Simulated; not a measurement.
# CH6BNSi: vertical energies of changing the electron count in Python

What does it cost to change the electron count of CH6BNSi? Aim: vertical energies of changing the electron count, for CH6BNSi, run from a script.

Program: an electronic-structure code, driven from Python. Level of theory: r2SCAN/def2-SVPD. These are calculated values, not measurements.

## 1. Starting point

Bond lengths: B1–Si2 1.879 Å, Si2–C3 1.818 Å, C3–N4 1.310 Å, B1–H5 1.233 Å, B1–H6 1.213 Å, Si2–H7 1.468 Å, Si2–H8 1.431 Å, C3–H9 1.083 Å, N4–H10 1.100 Å. Angles: B1–Si2–C3 108.5°, B1–Si2–H7 110.0°, B1–Si2–H8 110.7°, C3–Si2–H7 108.3°, C3–Si2–H8 108.6°, H7–Si2–H8 110.7°, Si2–B1–H5 121.2°, Si2–B1–H6 123.6°, H5–B1–H6 115.1°, Si2–C3–N4 125.9°, Si2–C3–H9 122.7°, N4–C3–H9 111.4°, C3–N4–H10 115.7°.

No structure file is read: the coordinates are typed or built in the script.

## 2. The script

Contents of ip_ch6bnsi.py:

```python
"""Vertical ionisation energy and electron affinity of CH6BNSi."""

import dft as az


def energy(molecule, charge=0, unpaired=0):
    calc = molecule.calculation().basis(gaussian="def2-SVPD").functional("r2scan")
    if charge:
        calc = calc.charge(charge)
    if unpaired:
        calc = calc.spin("collinear", total=unpaired)
    return calc.run(threads=1, pin="off").report["free_energy_ev"]


def main() -> None:
    ch6bnsi = (
        az.Crystal.molecule()
        .atom("B", [-1.1103, 1.0733, -0.5672])
        .atom("Si", [-0.3399, -0.6382, -0.4727])
        .atom("C", [1.2892, -0.4937, 0.3208])
        .atom("N", [1.5162, -0.0605, 1.5364])
        .atom("H", [-1.4345, 1.5695, -1.6489])
        .atom("H", [-1.3703, 1.7469, 0.4069])
        .atom("H", [-0.1482, -1.1773, -1.8242])
        .atom("H", [-1.153, -1.5154, 0.3122])
        .atom("H", [2.2104, -0.7632, -0.1819])
        .atom("H", [0.6235, 0.2073, 2.1216])
    )

    # total-energy differences at one geometry
    parent = energy(ch6bnsi, 0, 0)
    cation = energy(ch6bnsi, 1, 1)
    print(f"E(N)   = {parent:.5f} eV")
    print(f"E(N-1) = {cation:.5f} eV  (1 unpaired)")
    print(f"vertical ionisation energy {cation - parent:.3f} eV")
    anion = energy(ch6bnsi, -1, 1)
    print(f"E(N+1) = {anion:.5f} eV  (1 unpaired)")
    print(f"vertical electron affinity {parent - anion:.3f} eV" + ("" if anion < parent else " (unbound in this basis)"))
    print(f"fundamental gap IP - EA = {cation + anion - 2 * parent:.3f} eV")


if __name__ == "__main__":
    main()
```

## 3. The input behind the calls

The package turns the script's settings into the engine's input (first run):

```yaml
crystal:
  periodic: [false, false, false]
  atoms:
    - { symbol: B, position_ang: [-1.1103, 1.0733, -0.5672] }
    - { symbol: Si, position_ang: [-0.3399, -0.6382, -0.4727] }
    - { symbol: C, position_ang: [1.2892, -0.4937, 0.3208] }
    - { symbol: "N", position_ang: [1.5162, -0.0605, 1.5364] }
    - { symbol: H, position_ang: [-1.4345, 1.5695, -1.6489] }
    - { symbol: H, position_ang: [-1.3703, 1.7469, 0.4069] }
    - { symbol: H, position_ang: [-0.1482, -1.1773, -1.8242] }
    - { symbol: H, position_ang: [-1.153, -1.5154, 0.3122] }
    - { symbol: H, position_ang: [2.2104, -0.7632, -0.1819] }
    - { symbol: H, position_ang: [0.6235, 0.2073, 2.1216] }
basis:
  gaussian:
    orbitals: def2-SVPD
hamiltonian:
  xc: r2scan
```

## 4. The run

Launch:

```bash
> python ip_ch6bnsi.py
```

Standard output:

```text
E(N)   = -11168.45688 eV
E(N-1) = -11159.06774 eV  (1 unpaired)
vertical ionisation energy 9.389 eV
E(N+1) = -11169.63069 eV  (1 unpaired)
vertical electron affinity 1.174 eV
fundamental gap IP - EA = 8.215 eV
```

Run time: 48 s. Hardware: 1 thread of Arm Neoverse V2, shared host; peak memory 0.32 GiB.

## 5. What changed from run to run

The engine's inputs for the other runs:

Run 2, against run 1:

```diff
@@ -18,0 +19,4 @@
+magnetization:
+  spin_polarized: true
+  initial_magnetization: 1.0
+total_charge: 1.0
```

Run 3, against run 1:

```diff
@@ -18,0 +19,4 @@
+magnetization:
+  spin_polarized: true
+  initial_magnetization: 1.0
+total_charge: -1.0
```

## 6. The engine's runs

One row for each of the 3 runs:

```
run              system  unpaired or total moment  energy (eV)  <S²>  SCF cycles  CPU time (s)
  1             CH6BNSi                   not set  -11168.4569  0.00          18           6.5
  2  CH6BNSi, charge +1                         1  -11159.0677  0.76          42            24
  3  CH6BNSi, charge -1                         1  -11169.6307  0.76          25            17
```

Totals carry meaning only in balanced differences at one level of theory.

## 7. Results

| quantity | value |
| --- | --- |
| vertical ionisation energy | 9.389 eV |
| vertical electron affinity | 1.174 eV |
| runs compared | 3 |

What this shows: The ionisation energy is a difference of two total energies at the neutral geometry. The anion lies below the neutral molecule at this geometry. At this unrelaxed geometry removing an electron costs 9.39 eV and adding one releases 1.17 eV. The geometry is a force-field or estimated start, not a minimum of this method, and the basis set is short of its limit. All parts are taken at fixed geometry, without zero-point energy. At an unrelaxed start these energies can be a whole eV from those at the minimum, and a small affinity can change sign.
